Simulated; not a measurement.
# WSe2S: the cost of one run

Method: DFT PBE+D3(BJ), scalar-relativistic, plane waves, PAW.

6 further runs of the same task are left out: 6 set aside as unsound or not needed.

## Step 1: The structure to begin with

The structure is hexagonal, space group P6_3/mmc (No. 194). Conventional cell: a = 3.279 Å, b = 3.279 Å, c = 12.788 Å, α = 90.00°, β = 90.00°, γ = 120.00°. W (site symmetry -6m2) is surrounded by 6 Se at 2.53 Å. Se (site symmetry 3m) is surrounded by 3 W at 2.53 Å.

Coordinates:

```
W Se
1.0
     3.27902    0.00000    0.00000
    -1.63951    2.83972    0.00000
     0.00000    0.00000   12.78790
W Se
2 4
Cartesian
  0.0000 1.8931 3.1970
  1.6395 0.9466 9.5909
  0.0000 1.8931 7.9066
  1.6395 0.9466 1.5126
  0.0000 1.8931 11.2753
  1.6395 0.9466 4.8813
```

It is the result of an earlier relaxation at this level (volume 19.85 Å³/atom; gap on the mesh: 1.00 eV).

## Step 3: The grid

Atoms count from 1 in the order of the input.

S is moved over the surface cell; relaxed at each place: the height of the adsorbate's atoms; substrate rigid; the origin of the map has the adsorbate above Se3.

- position of S4 along the first surface vector, from above Se3: 6 values from 0.000 to 0.833, periodic
- position of S4 along the second surface vector, from above Se3: 6 values from 0.000 to 0.833, periodic

Relaxed at each point: the height of the adsorbate's atoms; substrate rigid. Points are written as (first, second).

The two vectors of the plane (Å): (3.285, 0.000, 0.000); (-1.643, 2.845, 0.000).

(The set-up runs are not shown.)

## Step 4: The run at (0/6, 0/6) of the map's two axes

Input file input.yaml:

```yaml
crystal:
  lattice:
    - [3.2854926884, 0.0, 0.0]
    - [-1.6427463442, 2.8453201321, 0.0]
    - [0.0, 0.0, 18.8693233336]
  atoms:
    - { symbol: Se, position: [0.3333333333, 0.6666666667, 0.2119842842] }
    - { symbol: W, position: [0.6666666667, 0.3333333333, 0.3012647336] }
    - { symbol: Se, position: [0.3333333333, 0.6666666667, 0.390545183] }
    - { symbol: S, position: [0.3333333333, 0.6666666667, 0.5103163035], spin: 2.0 }
basis:
  ecutwfc: 420
kpoints:
  mp_grid: { grid: [9, 9, 1] }
hamiltonian:
  xc: pbe
  pseudopotentials: { kind: paw, paw: { folder: soft_1 } }
  dispersion: d3bj
scf:
  occupations: { method: gaussian, width: 0.05 }
output:
  forces: true
  eigenvalues: true
  populations: true
  write_density: true
  write_potential: true
  elf: true
  volumetric_format: npy
magnetization:
  spin_polarized: true
relax:
  adjacent_minimum: "off"
  f_tol: 0.025
  max_steps: 16
  constraints: [{ sites: [0, 1, 2] }, { sites: [3], fix: xy }]
efield:
  axis: 3
  dipole_correction: true
  ramp_width: 0.04
```

Started as:

```console
$ dft run input.yaml --threads 1 --pin off --max-ram 3072MiB --backend cpu --events-out ev --progress --plain --runs-dir out
```

What time and memory should one allow on 1 thread of Arm Neoverse N1, shared host?

About 5.9 min, with a peak of 0.46 GiB.
